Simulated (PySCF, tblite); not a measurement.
# C₃H₅Cl₃Ge: geometry, infrared bands and NMR shifts

What infrared bands and NMR shifts should C₃H₅Cl₃Ge (`Cl/C=[CH]/[GeH2][CH](Cl)Cl`) show?

The runs use tblite 0.8.0 and PySCF 2.14.0, with density-fitted response routines of our own; the level of theory stands in each step. All values are computed, except where a source is named. Atoms are numbered from 0 throughout.

## 1. Starting geometry

12 atoms, charge 0, multiplicity 1; geometry from: force field or distance geometry start.

Bonds of the start (Å): Cl0–C1 1.76, C1–C2 1.29, C2–Ge3 1.93, Ge3–C4 1.96, C4–Cl5 1.79, C4–Cl6 1.79, C1–H7 1.10, C2–H8 1.10, Ge3–H9 1.56, Ge3–H10 1.54, C4–H11 1.10.

## 2. Optimising the geometry with GFN2-xTB

Job settings and geometry (Å):

```
{"job": {"kind": "relax", "xc": "GFN2-xTB", "basis": "xTB"}, "charge": 0, "multiplicity": 1}
Cl     3.692200     0.491300     0.638600
C      2.218200    -0.332000     0.126400
C      1.089000     0.294300     0.031400
Ge    -0.510700    -0.625000    -0.534200
C     -2.025300     0.403300     0.155800
Cl    -1.888900     0.384300     1.937900
Cl    -1.809400     2.098300    -0.366900
H      2.255300    -1.409400    -0.093900
H      1.002000     1.366600     0.249800
H     -0.505300    -2.080900     0.036400
H     -0.518900    -0.581800    -2.068700
H     -2.997000    -0.009700    -0.138500
```

The run is started by

```sh
> OMP_NUM_THREADS=1 python probes_run.py task.json out
```

This one command runs all jobs of the session in turn.

What it wrote:

```text
step      E/eV     max force
  0    -666.44235    1.992
  1    -666.50461    1.632
  2    -666.55844    0.625
  3    -666.59864    0.458
  4    -666.61360    0.428
  5    -666.63365    0.296
  6    -666.63942    0.236
  7    -666.64627    0.276
  8    -666.65170    0.272
  9    -666.65561    0.164
 10    -666.65752    0.117
 11    -666.65881    0.113
 12    -666.65992    0.102
 13    -666.66082    0.081
 14    -666.66152    0.088
 15    -666.66215    0.074
 16    -666.66279    0.086
 17    -666.66346    0.071
 18    -666.66415    0.083
 19    -666.66483    0.083
 20    -666.66540    0.080
 21    -666.66581    0.058
 22    -666.66613    0.049
 23    -666.66644    0.046
 24    -666.66671    0.044
 25    -666.66689    0.037
 26    -666.66699    0.028
 27    -666.66710    0.030
 28    -666.66724    0.040
 29    -666.66740    0.042
 30    -666.66754    0.031
 31    -666.66767    0.038
 32    -666.66784    0.046
 33    -666.66811    0.054
 34    -666.66843    0.051
 35    -666.66871    0.045
 36    -666.66894    0.041
 37    -666.66924    0.058
 38    -666.66978    0.087
 39    -666.67069    0.107
 40    -666.67174    0.084
 41    -666.67249    0.056
 42    -666.67295    0.058
 43    -666.67344    0.058
 44    -666.67429    0.091
 45    -666.67548    0.111
 46    -666.67659    0.072
 47    -666.67707    0.113
 48    -666.67751    0.063
 49    -666.67777    0.053
 50    -666.67838    0.037
 51    -666.67877    0.046
 52    -666.67935    0.065
 53    -666.67989    0.073
 54    -666.68070    0.098
 55    -666.68203    0.118
 56    -666.68377    0.226
 57    -666.68266    0.281
 58    -666.68729    0.104
 59    -666.68854    0.065
 60    -666.68967    0.052
 61    -666.69008    0.076
 62    -666.69133    0.157
 63    -666.69226    0.129
 64    -666.69363    0.077
 65    -666.69403    0.101
 66    -666.69450    0.075
 67    -666.69495    0.059
 68    -666.69556    0.040
 69    -666.69576    0.045
 70    -666.69596    0.043
 71    -666.69618    0.047
 72    -666.69657    0.045
 73    -666.69686    0.046
 74    -666.69739    0.048
 75    -666.69791    0.058
 76    -666.69846    0.051
 77    -666.69866    0.079
 78    -666.69889    0.091
 79    -666.69915    0.034
 80    -666.69924    0.021
 81    -666.69938    0.025
 82    -666.69954    0.045
 83    -666.69977    0.051
 84    -666.70011    0.065
 85    -666.70040    0.041
 86    -666.70056    0.087
 87    -666.70085    0.054
 88    -666.70117    0.043
 89    -666.70154    0.035
 90    -666.70188    0.045
 91    -666.70213    0.026
 92    -666.70228    0.024
 93    -666.70237    0.033
 94    -666.70247    0.039
 95    -666.70259    0.039
 96    -666.70277    0.031
 97    -666.70296    0.030
 98    -666.70308    0.033
 99    -666.70317    0.026
100    -666.70324    0.028
101    -666.70333    0.033
102    -666.70345    0.031
103    -666.70355    0.020
104    -666.70363    0.017
105    -666.70369    0.026
106    -666.70375    0.036
107    -666.70388    0.049
108    -666.70417    0.065
109    -666.70458    0.071
110    -666.70491    0.049
111    -666.70510    0.024
112    -666.70517    0.013
113    -666.70520    0.016
114    -666.70522    0.011
115    -666.70524    0.015
116    -666.70526    0.017
117    -666.70528    0.019
118    -666.70532    0.018
119    -666.70536    0.015
120    -666.70539    0.011
121    -666.70543    0.014
122    -666.70547    0.015
123    -666.70550    0.016
124    -666.70553    0.014
125    -666.70555    0.013
126    -666.70557    0.012
127    -666.70560    0.019
128    -666.70564    0.027
129    -666.70569    0.022
130    -666.70573    0.008
```

Hardware: 1 thread of Arm Neoverse V2, shared host.

Along the way: (not every step is listed)

```
step  energy from step 0 (eV)  largest force (eV/Å)
   0                   0.0000                1.9918
   1                  -0.0623                1.6320
   2                  -0.1161                0.6248
   3                  -0.1563                0.4585
   4                  -0.1712                0.4277
   5                  -0.1913                0.2959
   6                  -0.1971                0.2363
   7                  -0.2039                0.2759
   8                  -0.2093                0.2721
  19                  -0.2225                0.0827
  30                  -0.2252                0.0314
  41                  -0.2301                0.0565
  52                  -0.2370                0.0655
  63                  -0.2499                0.1287
  74                  -0.2550                0.0485
  85                  -0.2580                0.0409
  96                  -0.2604                0.0311
 107                  -0.2615                0.0494
 118                  -0.2630                0.0177
 125                  -0.2632                0.0127
 126                  -0.2632                0.0118
 127                  -0.2632                0.0192
 128                  -0.2633                0.0269
 129                  -0.2633                0.0225
 130                  -0.2634                0.0082
```

Distances of close pairs at the start and the end, largest changes first:

```csv
bond,before (Å),after (Å),change (Å)
Ge3–H9,1.564,1.500,-0.063
Cl0–C1,1.764,1.715,-0.049
Ge3–C4,1.956,1.998,+0.042
Ge3–H10,1.535,1.501,-0.034
C1–C2,1.295,1.324,+0.029
C1–H7,1.100,1.080,-0.020
C4–Cl5,1.787,1.769,-0.019
C4–Cl6,1.787,1.769,-0.018
```

The end geometry stands in the next job.

## 3. Vibrational analysis with GFN2-xTB

Job settings and geometry (Å):

```
{"job": {"kind": "ir", "xc": "GFN2-xTB", "basis": "xTB"}, "charge": 0, "multiplicity": 1}
Cl     3.484473     0.537902     0.950978
C      2.010775    -0.215664     0.501278
C      1.192621     0.273881    -0.417070
Ge    -0.499907    -0.578583    -0.842177
C     -1.880055     0.298963     0.305665
Cl    -1.424451    -0.000590     1.988034
Cl    -1.834139     2.031012    -0.048727
H      1.817577    -1.132549     1.039027
H      1.438483     1.199674    -0.917915
H     -0.499051    -2.039906    -0.502172
H     -0.893897    -0.350638    -2.272697
H     -2.911231    -0.024188     0.189750
```

What it wrote:

```text
mode    cm-1     km/mol
  1      22.6      0.22
  2      31.2      0.05
  3      76.4      0.90
  4     113.9      0.15
  5     147.8      3.25
  6     166.3      0.80
  7     221.4     10.30
  8     263.6      2.50
  9     295.9      4.78
 10     438.2     49.46
 11     527.8      2.15
 12     584.2      4.72
 13     657.8    272.43
 14     678.4     31.80
 15     686.6     37.27
 16     703.6     16.26
 17     718.0     30.83
 18     776.9      9.64
 19     786.1    138.83
 20     978.3     36.88
 21    1079.8     15.91
 22    1149.4      2.96
 23    1152.5     55.58
 24    1238.2     35.51
 25    1609.0    165.65
 26    1968.4    183.50
 27    2034.1    380.66
 28    2963.5      0.54
 29    3050.0      2.86
 30    3054.4     13.30
```

Which atoms move in the most intense modes:

```csv
cm⁻¹,km/mol,atoms
438,49.5,"H10 40 %, H9 39 %, Ge3 11 %"
658,272.4,"H10 40 %, H9 38 %"
687,37.3,"C1 22 %, C2 19 %, H8 19 %, H7 18 %"
786,138.8,"H10 48 %, H9 47 %"
1152,55.6,H11 85 %
1609,165.7,"C2 49 %, C1 48 %"
1968,183.5,"H10 53 %, H9 46 %"
2034,380.7,"H9 53 %, H10 45 %"
```

## 4. Nuclear shieldings: PBE0/pcSseg-1

Settings changed since step 3:

```diff
@@ -1,2 +1,2 @@
-{"job": {"kind": "ir", "xc": "GFN2-xTB", "basis": "xTB"}, "charge": 0, "multiplicity": 1}
+{"job": {"kind": "nmr", "xc": "PBE0", "basis": "pcSseg-1"}, "charge": 0, "multiplicity": 1}
 Cl     3.484473     0.537902     0.950978
```

Method: GIAO PBE0/pcSseg-1 NMR shielding, non-relativistic, gas phase.

What it wrote:

```text
coarse grid: 54264 points
cycle   1  E = -3573.6656853251  dE =  1.161e-01  |g| = 9.198e-01  |ddm| = 3.428e+00
cycle   2  E = -3573.6090054614  dE =  5.668e-02  |g| = 1.010e+00  |ddm| = 1.168e+00
cycle   3  E = -3573.7392144365  dE = -1.302e-01  |g| = 1.600e-01  |ddm| = 7.856e-01
cycle   4  E = -3573.7447180616  dE = -5.504e-03  |g| = 7.251e-02  |ddm| = 1.794e-01
cycle   5  E = -3573.7457691348  dE = -1.051e-03  |g| = 7.046e-03  |ddm| = 5.628e-02
cycle   6  E = -3573.7457761635  dE = -7.029e-06  |g| = 4.337e-03  |ddm| = 1.026e-02
cycle   7  E = -3573.7457804943  dE = -4.331e-06  |g| = 1.253e-03  |ddm| = 4.217e-03
final grid: 108760 points
cycle   8  E = -3573.7458115150  dE =  6.139e-07  |g| = 2.027e-03  |ddm| = 3.241e-03
cycle   9  E = -3573.7458091704  dE =  2.345e-06  |g| = 3.629e-03  |ddm| = 4.614e-03
cycle  10  E = -3573.7458125493  dE = -3.379e-06  |g| = 1.813e-04  |ddm| = 2.977e-03
cycle  11  E = -3573.7458125556  dE = -6.254e-09  |g| = 3.796e-05  |ddm| = 1.806e-04
cycle  12  E = -3573.7458125558  dE = -2.947e-10  |g| = 7.105e-06  |ddm| = 3.302e-05
converged SCF energy = -3573.7458125558

GIAO shielding tensors (ppm)
atom      isotropic    diamagn.    paramagn.     s11        s22        s33       span
  0 Cl     662.744    1144.243    -481.499    405.066    644.979    938.187    533.121
  1 C       36.124     250.728    -214.604    -76.425     63.833    120.966    197.391
  2 C       59.233     256.153    -196.920    -44.999     60.725    161.974    206.972
  3 Ge    1452.378    2753.037   -1300.659   1405.909   1453.692   1497.533     91.625
  4 C      114.815     250.692    -135.877     74.016    134.077    136.353     62.338
  5 Cl     736.498    1146.508    -410.010    444.934    748.893   1015.666    570.732
  6 Cl     734.374    1146.177    -411.803    450.969    734.234   1017.920    566.951
  7 H       25.037      29.174      -4.137     20.127     24.929     30.055      9.928
  8 H       25.179      29.785      -4.606     22.413     24.212     28.913      6.499
  9 H       27.324      28.307      -0.983     21.125     22.039     38.808     17.683
 10 H       27.127      27.989      -0.861     20.465     21.899     39.018     18.553
 11 H       26.004      29.673      -3.669     21.145     25.576     31.291     10.146
```

Wall time 48 s (1 thread of Arm Neoverse V2, shared host); peak memory 0.78 GiB.

Shifts follow as δ = σ(reference) − σ, with reference shieldings (ppm) from runs at the same level and on the same kind of geometry: ¹H TMS 31.72, ¹³C TMS 186.9, ⁷³Ge GeMe4 1331, ³⁵Cl HCl 950. The references are single molecules in the gas phase. Atoms listed in one row are averaged.

| atoms | environment | σ (ppm) | δ (ppm) |
| --- | --- | --- | --- |
| C1 | alkene CH | 36.1 | 150.8 |
| C2 | alkene CH | 59.2 | 127.7 |
| C4 | sp3 CH bonded to 2 Cl and Ge | 114.8 | 72.1 |
| H7 | hydrogen on an alkene CH | 25.04 | 6.68 |
| H8 | hydrogen on an alkene CH | 25.18 | 6.54 |
| H11 | hydrogen on an sp3 CH bonded to 2 Cl and Ge | 26.00 | 5.71 |
| H9, H10 | hydrogen on a germanium bonded to 2 C | 27.23 | 4.49 |
| Cl0 | chlorine bonded to C | 663 | 287 |
| Cl5, Cl6 | chlorine bonded to C | 735 | 214 |
| Ge3 | germanium bonded to 2 C, 2 H | 1452 | -121 |

Charges from the same density, by scheme (e):

```
   atoms  Mulliken    IAO  Hirshfeld  ESP fit
     Cl0     -0.08  -0.01      -0.02    -0.06
      C1     -0.09  -0.13      -0.02    -0.13
      C2     -0.37  -0.41      -0.15    -0.27
     Ge3      0.56   0.66       0.33     0.39
      C4     -0.44  -0.35      -0.05    -0.43
Cl5, Cl6     -0.06  -0.06      -0.05    -0.03
```

Mayer bond orders: Cl0–C1 1.05, C1–C2 1.80, C2–Ge3 0.91, Ge3–C4 0.74, C4–Cl5 0.98, C4–Cl6 0.98.

The fields below are evaluated on a grid from the run's orbitals.

Frontier orbitals at PBE0/pcSseg-1, with the share of their density that lies nearest to each atom:

```csv
orbital,energy (eV),lies on
HOMO,-7.78,Cl0 30 %; C2 28 %; C1 18 %
LUMO,-0.95,"C1, C2 about 27 % each; Ge3 8 %; Cl0 7 %"
```

ELF in a plane through or near 4 of the atoms.

Ten even steps from ' ' (0.00) to '@' (1.00):
```
                                                        
                                                        
                                ..                      
                            ::**%%##::                  
                          ..**@@@@@@%%::                
                    ..    ..**@@@@@@%%::                
                --==++==--::..::++##==                  
              ..==********..++**::--..                  
      ..--::..::**%%%%**%%..**++==--::                  
    ..==####++==++--##++##++....--%%**##@@@@++          
    ::**%%%%####==@@--**==--::==%%++++@@@@@@%%          
    ::**@@%%####**==**++..    ..++--==@@@@@@%%          
    ..++%%@@%%**----++::    --++##%%++++**++::          
      --##%%%%++..  ..    --%%%%++##++..                
      ..==++++--        ..**%%%%++%%%%==                
          ....          ..==##%%@@@@%%++..              
                          ..--++**##++--                
                              ..::--::                  
                                                        
                                                        
```
The map spans 12.3 Å across and 9.5 Å up, centred on the molecule. Atoms in the plane (x, y in Å): C1 (-2.1, -0.2), Ge3 (0.6, 0.9), C4 (1.8, -0.6), H11 (2.9, -0.4).

log10 of the density (e/Å³) in the same plane.

Values, 10 rows by 14 columns:
```
-4.0 -4.0 -4.0 -4.0 -4.0 -4.0 -4.0 -4.0 -4.0 -4.0 -4.0 -4.0 -4.0 -4.0
-4.0 -4.0 -4.0 -4.0 -4.0 -4.0 -3.3 -2.7 -2.4 -2.9 -3.8 -4.0 -4.0 -4.0
-4.0 -4.0 -4.0 -4.0 -3.2 -2.7 -2.1 -1.3 -0.8 -1.6 -2.9 -4.0 -4.0 -4.0
-4.0 -4.0 -3.1 -2.5 -1.8 -1.3 -1.0 -0.2 -0.1 -1.2 -2.4 -3.6 -4.0 -4.0
-4.0 -2.7 -1.7 -1.4 -0.8 -0.3 -0.2  1.4  0.8 -1.0 -1.7 -2.6 -4.0 -4.0
-3.5 -1.9 -0.4 -0.1  0.2  0.3 -0.5 -0.7 -0.1  0.2  0.0 -1.5 -3.5 -4.0
-3.5 -1.9 -0.4  0.0 -0.6 -0.8 -1.5 -0.8  0.0 -0.1 -0.8 -1.9 -3.7 -4.0
-4.0 -2.8 -1.7 -1.4 -1.9 -2.3 -1.8 -0.4  0.3 -0.4 -1.7 -3.0 -4.0 -4.0
-4.0 -4.0 -3.4 -3.2 -3.6 -4.0 -2.5 -1.5 -1.0 -1.4 -2.3 -4.0 -4.0 -4.0
-4.0 -4.0 -4.0 -4.0 -4.0 -4.0 -4.0 -3.1 -2.7 -3.0 -3.9 -4.0 -4.0 -4.0
```
The map spans 12.3 Å across and 9.5 Å up, centred on the molecule. Atoms in the plane (x, y in Å): C1 (-2.1, -0.2), Ge3 (0.6, 0.9), C4 (1.8, -0.6), H11 (2.9, -0.4).

On the surface of density 0.002 e/bohr³ the electrostatic potential runs from -0.63 V near Cl5 to 1.43 V near H11.

## 5. Outcome

| quantity | value |
| --- | --- |
| strongest single infrared mode (GFN2-xTB) | 2034 cm⁻¹, 381 km/mol |
| zero-point energy (GFN2-xTB) | 40.3 kcal/mol |
| ¹³C shifts against TMS (PBE0/pcSseg-1) | 150.8, 127.7, 72.1 ppm |
| ¹H shifts against TMS (PBE0/pcSseg-1, means over atoms taken as alike) | 6.68, 6.54, 5.71, 4.49 ppm |
| ³⁵Cl shifts against HCl (PBE0/pcSseg-1, means over atoms taken as alike) | 287, 214 ppm |
| ⁷³Ge shifts against GeMe4 (PBE0/pcSseg-1) | -121 ppm |
| surface potential, least and greatest | -0.63 V and 1.43 V |

In words: Relaxing lowered the energy by 0.263 eV in 130 steps; the close pair that moved most is Ge3–H9, from 1.564 to 1.500 Å. No mode is imaginary among the 30: a minimum at this level. The strongest single mode, at 2034 cm⁻¹, moves mainly H9 and H10. GFN2-xTB is a fitted tight-binding method: band positions and strengths are rough. Its intensities can rank the bands wrongly. C4 stands next to heavy halogen, whose spin-orbit shielding this run leaves out, so the computed shift lies too far downfield, most of all for carbon beside Br or I. At PBE0/pcSseg-1: Shielding is most anisotropic at Cl5, Cl6 (span 569 ppm, paramagnetic term -411 ppm). By nearest atom (PBE0/pcSseg-1), the HOMO sits on Cl0 30 %; C2 28 % and the LUMO on C1, C2 about 27 % each; Ge3 8 %. Spin-orbit coupling is left out, which matters for shieldings and couplings at and beside the heavy atoms.
